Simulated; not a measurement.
# GeH6O (built from SMILES O.[GeH4]): a barrier at many levels of theory

Aim: the barrier and energy of one elementary step (Ge1–O7 formed, H2–H6 formed, Ge1–H2 broken, H6–O7 broken) from LDA up to coupled cluster, on fixed structures, to see where each rung fails.

Program: an electronic-structure code, Gaussian basis. Level of theory: single points in def2-TZVPP on PBE0-D4/def2-TZVP structures. These are calculated values, not measurements.

Levels: SPW92, PBE-D4, BLYP-D4, r2SCAN-D4, B97M-V, PBE0-D4, B3LYP-D4, r2SCAN0-D4, BHLYP-D4, CAM-B3LYP-D4, wB97X-V, wB97M-V, B2PLYP, PBE-QIDH, RPA on PBE, Hartree-Fock, MP2, CCSD, CCSD(T). The reference is CCSD(T) at the basis limit, from triple and quadruple zeta. Zero-point energies come from PBE0-D4 vibrations.

Cores are frozen in the correlated methods. Filled d shells of the heavier atoms are correlated. B3LYP uses VWN-RPA correlation. B2PLYP carries no dispersion term here.

23 further runs of the same task are left out: 23 set aside as unsound or not needed.

## 1. The three structures

Charge 0, multiplicity 1. The folders r, ts and p hold the start, the saddle and the end; their coordinates stand in the first inputs.

```csv
pair,r (Å),ts (Å),p (Å)
Ge1–O7,3.247,2.020,1.785
H2–H6,3.046,1.093,0.748
Ge1–H2,1.535,1.912,4.325
H6–O7,0.960,1.153,2.543
```

## 2. wB97M-V/def2-TZVPP

r/in.yaml reads:

```yaml
crystal:
  periodic: [false, false, false]
  atoms:
    - {symbol: Ge, position_ang: [-0.515600, 0.688169, 0.941968]}
    - {symbol: H, position_ang: [-1.516622, 0.341854, -0.168919]}
    - {symbol: H, position_ang: [0.119378, -0.595512, 1.491858]}
    - {symbol: H, position_ang: [-1.284799, 1.377378, 2.084704]}
    - {symbol: H, position_ang: [0.560979, 1.640144, 0.415675]}
    - {symbol: H, position_ang: [0.420147, -0.889128, -2.171882]}
    - {symbol: O, position_ang: [1.058512, -0.831795, -1.457132]}
    - {symbol: H, position_ang: [1.158003, -1.731108, -1.136174]}
basis:
  gaussian: {orbitals: def2-TZVPP}
hamiltonian: {xc: {name: wB97M-V}}
```

ts/in.yaml reads:

```yaml
crystal:
  periodic: [false, false, false]
  atoms:
    - {symbol: Ge, position_ang: [-0.022641, 0.399773, 0.624863]}
    - {symbol: H, position_ang: [-0.936207, 0.619147, -1.040387]}
    - {symbol: H, position_ang: [0.963185, -0.357843, 1.562380]}
    - {symbol: H, position_ang: [-1.416020, 0.197534, 1.243337]}
    - {symbol: H, position_ang: [0.461701, 1.850109, 0.534675]}
    - {symbol: H, position_ang: [-0.261360, -0.203202, -1.293116]}
    - {symbol: O, position_ang: [0.648265, -0.775221, -0.874850]}
    - {symbol: H, position_ang: [0.563076, -1.730296, -0.756803]}
basis:
  gaussian: {orbitals: def2-TZVPP}
hamiltonian: {xc: {name: wB97M-V}}
```

p/in.yaml reads:

```yaml
crystal:
  periodic: [false, false, false]
  atoms:
    - {symbol: Ge, position_ang: [0.400124, 0.099597, 1.144777]}
    - {symbol: H, position_ang: [-1.420554, 0.807583, -2.713768]}
    - {symbol: H, position_ang: [1.576911, -0.398859, 2.005556]}
    - {symbol: H, position_ang: [-0.933188, -0.232025, 1.841938]}
    - {symbol: H, position_ang: [0.519790, 1.594861, 0.840188]}
    - {symbol: H, position_ang: [-0.961534, 0.444530, -2.247476]}
    - {symbol: O, position_ang: [0.454399, -0.680854, -0.459464]}
    - {symbol: H, position_ang: [0.364050, -1.634831, -0.411651]}
basis:
  gaussian: {orbitals: def2-TZVPP}
hamiltonian: {xc: {name: wB97M-V}}
```

The command line of these runs was not kept.

After this run come: CCSD(T)/def2-TZVPP; MP2/def2-QZVPP; Vibrations of the start structure; Vibrations of the end structure.

What does the calculation give? Wanted: barrier, CCSD(T)/CBS; reverse barrier, CCSD(T)/CBS; step energy, CCSD(T)/CBS; barrier with zero-point energy; step energy with zero-point energy; imaginary mode at the saddle; largest T1 diagnostic.

**Answer**, as computed:

```
                          quantity       value
              barrier, CCSD(T)/CBS    2.238 eV
      reverse barrier, CCSD(T)/CBS    2.164 eV
          step energy, CCSD(T)/CBS   +0.074 eV
    barrier with zero-point energy    2.165 eV
step energy with zero-point energy   -0.036 eV
      imaginary mode at the saddle  1338i cm⁻¹
             largest T1 diagnostic       0.013
```

What this shows: BHLYP-D4 is the best functional here (+0.051 eV from CCSD(T)/CBS); SPW92 is the worst (-0.713 eV). Mean unsigned error by rung: LDA 0.713, GGA 0.374, meta-GGA 0.247, hybrid 0.150, range-separated hybrid 0.109, double hybrid 0.096 eV. PBE-D4 gives a barrier 0.435 eV too low, outside chemical accuracy (1 kcal/mol, 0.043 eV). Every functional without exact exchange puts the barrier too low, the usual mark of self-interaction error, which favours the spread-out density of a saddle. The barrier rises with the share of exact exchange, from BLYP-D4 through B3LYP-D4 to BHLYP-D4 (-0.313, -0.161, +0.051 eV). Hartree-Fock, with no correlation, is off by +0.528 eV. Zero-point motion lowers the barrier by 0.073 eV.

Time and hardware: 135 of the runs behind this (inputs of 2 to 8 atoms) took 0.1 to 64 s of wall time each (median 1.7 s), on 2 threads (processor not recorded). Among them: BLYP-D4/def2-TZVPP (7 runs, 2 to 8 atoms), 0.1 to 1.7 s each; BHLYP-D4/def2-TZVPP (7 runs, 2 to 8 atoms), 0.1 to 1.9 s each; r2SCAN-D4/def2-TZVPP (7 runs, 2 to 8 atoms), 0.25 to 2.8 s each; B97M-V/def2-TZVPP (7 runs, 2 to 8 atoms), 0.2 to 4.5 s each; MP2/def2-QZVPP (5 runs, 5 to 8 atoms), 2.8 to 17 s each; PBE0-D4/def2-TZVP (2 runs, 8 atoms), 47 to 63 s each. This isn't a like-for-like benchmark. The program was a development build.
